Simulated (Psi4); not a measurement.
**InH5S (In(H2S)H3) at wB97X-V/def2-SVPD (core potential)**

Aim: the vertical ionisation energy of InH5S (In(H2S)H3) at wB97X-V/def2-SVPD (core potential), from 2 runs. 

The results are computed with Psi4 1.11.

## Step 1: Starting point

InH5S has 7 atoms, charge 0, and is taken as a singlet. SMILES: `[H][In]([H])([H])<-[SH2]`. Geometry: a GFN2-xTB relaxation, a rough one for these elements and not checked as a minimum.

Bond lengths: In1–S2 2.712 Å, S2–H3 1.332 Å, S2–H4 1.332 Å, In1–H5 1.691 Å, In1–H6 1.705 Å, In1–H7 1.691 Å. Angles: In1–S2–H3 91.0°, In1–S2–H4 90.7°, S2–In1–H5 98.1°, S2–In1–H6 91.1°, S2–In1–H7 97.7°, H3–S2–H4 92.4°, H5–In1–H6 118.3°, H5–In1–H7 120.5°, H6–In1–H7 118.3°.

## Step 2: The energy at wB97X-V/def2-SVPD (core potential)

Input file job.inp:

```
memory 1600 mb

molecule molecule1 {
  0 1
  In     0.135580    -0.224710    -1.100160
  S      0.147580    -0.258030     1.612090
  H      0.509110     1.023740     1.648870
  H     -1.148820     0.047740     1.637400
  H      1.807850    -0.181210    -1.344390
  H     -0.720900     1.249210    -1.112410
  H     -0.730410    -1.656740    -1.341400
  symmetry c1
}

set {
  basis                def2-SVPD
  puream               true
  e_convergence        1e-09
  d_convergence        1e-08
  scf_type             pk
  dft_radial_points    99
  dft_spherical_points 590
}

e, wfn = energy("wb97x-v", return_wfn=True)
```

Run with:

```sh
psi4 -n 1 job.inp job.out
```

job.out:

```text
[...]
    !!!  WARNING: ECP capability is in beta. Please check occupations closely.  !!!
[...]
  Running in c1 symmetry.
[...]
  Nuclear repulsion =  114.580463889091533
[...]
  Multiplicity = 1
[...]
  Nalpha       = 21
  Nbeta        = 21
[...]
    Number of basis functions: 99
[...]
   @RKS iter   1:  -590.97612917926892   -9.48509e-01   3.96464e-03 DIIS/ADIIS
[...]
   @RKS iter  10:  -591.08223868644041   -3.72893e-11   6.96937e-09 DIIS
[...]
    Orbital Energies [Eh]
    ---------------------
    Doubly Occupied:
       1A    -88.916079     2A     -8.111363     3A     -6.072707
       4A     -6.069309     5A     -6.064153     6A     -4.757315
       7A     -3.172120     8A     -3.161521     9A     -3.161511
      10A     -0.932943    11A     -0.859421    12A     -0.853809
      13A     -0.853260    14A     -0.850498    15A     -0.849985
      16A     -0.602148    17A     -0.551132    18A     -0.517914
      19A     -0.413496    20A     -0.370507    21A     -0.366248
[...]
  @RKS Final Energy:  -591.08223868644041
   => Energetics <=
    Nuclear Repulsion Energy =            114.5804638890915328
    One-Electron Energy =               -1115.4692631930565767
    Two-Electron Energy =                 441.3129919484045445
    DFT Exchange-Correlation Energy =     -31.6716335010913319
    Empirical Dispersion Energy =           0.0000000000000000
    VV10 Nonlocal Energy =                  0.1652021702113784
    Total Energy =                       -591.0822386864405189
[...]
 Multipole Moments:
 ------------------------------------------------------------------------------------
     Multipole            Electronic (a.u.)      Nuclear  (a.u.)        Total (a.u.)
 ------------------------------------------------------------------------------------
 L = 1.  Multiply by 2.5417464519 to convert [e a0] to [Debye]
 Dipole X            :          0.9507132           -1.1477355           -0.1970224
 Dipole Y            :         -1.4074169            1.7387936            0.3313767
 Dipole Z            :        -42.3519052           43.5021359            1.1502308
 Magnitude           :                                                    1.2131196
[...]
```

It took 96 s on 1 thread of Intel Xeon Platinum 8375C at 2.90GHz (Ice Lake), shared host; peak memory 0.85 GiB.

## Step 3: The doublet cation, same level

Input file h5ins.in:

```
memory 1.6 GB

molecule mol {
  1 2
  In
  S 1 2.712481
  H 2 1.332288 1 90.97331
  H 2 1.332212 3 92.44863 1 -90.7226
  H 1 1.69057 2 98.07063 4 165.33113
  H 1 1.704743 5 118.27386 2 95.6952
  H 1 1.690812 5 120.51811 6 160.34106
  symmetry c1
  no_reorient
  no_com
}

set globals {
  basis                def2-SVPD
  reference            uks
  puream               true
  e_convergence        1e-09
  d_convergence        1e-08
  scf_type             pk
  dft_radial_points    99
  dft_spherical_points 590
  maxiter              200
}

e, wfn = energy("wb97x-v", return_wfn=True)
```

Run with:

```sh
psi4 h5ins.in h5ins.out -n 1
```

h5ins.out:

```text
[...]
    !!!  WARNING: ECP capability is in beta. Please check occupations closely.  !!!
[...]
  Running in c1 symmetry.
[...]
  Nuclear repulsion =  114.580469478934290
[...]
  Multiplicity = 2
[...]
  Nalpha       = 21
  Nbeta        = 20
[...]
    Number of basis functions: 99
[...]
   @UKS iter   1:  -590.57341047879993   -6.21224e-01   3.76728e-03 DIIS/ADIIS
[...]
   @UKS iter  21:  -590.71323082976676   -1.04819e-10   8.97755e-09 DIIS
[...]
   @S^2 Observed:                7.623508586E-01
[...]
    Orbital Energies [Eh]
    ---------------------
    Alpha Occupied:
       1A    -89.095631     2A     -8.290154     3A     -6.250946
       4A     -6.247820     5A     -6.243928     6A     -5.014150
       7A     -3.427534     8A     -3.422604     9A     -3.415101
      10A     -1.127710    11A     -1.114914    12A     -1.112017
      13A     -1.110755    14A     -1.100099    15A     -1.094994
      16A     -0.813087    17A     -0.773156    18A     -0.705757
      19A     -0.660702    20A     -0.603133    21A     -0.602277
    Alpha Virtual:
      22A     -0.141728    23A     -0.113955    24A     -0.101125
      25A     -0.089169    26A     -0.070272    27A     -0.065948
[...]
  @UKS Final Energy:  -590.71323082976676
   => Energetics <=
    Nuclear Repulsion Energy =            114.5804694789342904
    One-Electron Energy =               -1106.1509489314898929
    Two-Electron Energy =                 432.2361490027043374
    DFT Exchange-Correlation Energy =     -31.5415060068120567
    Empirical Dispersion Energy =           0.0000000000000000
    VV10 Nonlocal Energy =                  0.1626056268965307
    Total Energy =                       -590.7132308297667578
[...]
 Multipole Moments:
 ------------------------------------------------------------------------------------
     Multipole            Electronic (a.u.)      Nuclear  (a.u.)        Total (a.u.)
 ------------------------------------------------------------------------------------
 L = 1.  Multiply by 2.5417464519 to convert [e a0] to [Debye]
 Dipole X            :         -1.1075851            1.9065378            0.7989528
 Dipole Y            :          1.0410034           -1.8241814           -0.7831780
 Dipole Z            :        -42.8309593           43.4719877            0.6410285
 Magnitude           :                                                    1.2894226
[...]
```

Wall time 3.3 min (1 thread of Intel Xeon Platinum 8375C at 2.90GHz (Ice Lake), shared host); peak memory 0.86 GiB.

## Step 4: Summary of results

Level: wB97X-V/def2-SVPD (core potential).

| quantity | value |
| --- | --- |
| singlet InH5S: total energy | -591.08224 Eh |
| singlet InH5S: dipole moment | 3.08 D |
| singlet InH5S: HOMO energy | -9.97 eV |
| singlet InH5S: LUMO energy | 0.94 eV |
| singlet InH5S: HOMO–LUMO gap | 10.90 eV |
| doublet cation: total energy | -590.71323 Eh |
| doublet cation: HOMO energy (highest over α and β) | -15.72 eV |
| doublet cation: LUMO energy (lowest over α and β) | -10.09 eV |
| doublet cation: ⟨S²⟩ | 0.762 |
| vertical ionisation energy (to the doublet cation) | 10.041 eV |

In words: The vertical ionisation energy comes to 10.04 eV (969 kJ/mol). The negative HOMO energy of the first species, 9.97 eV, lies 0.08 eV below that difference.
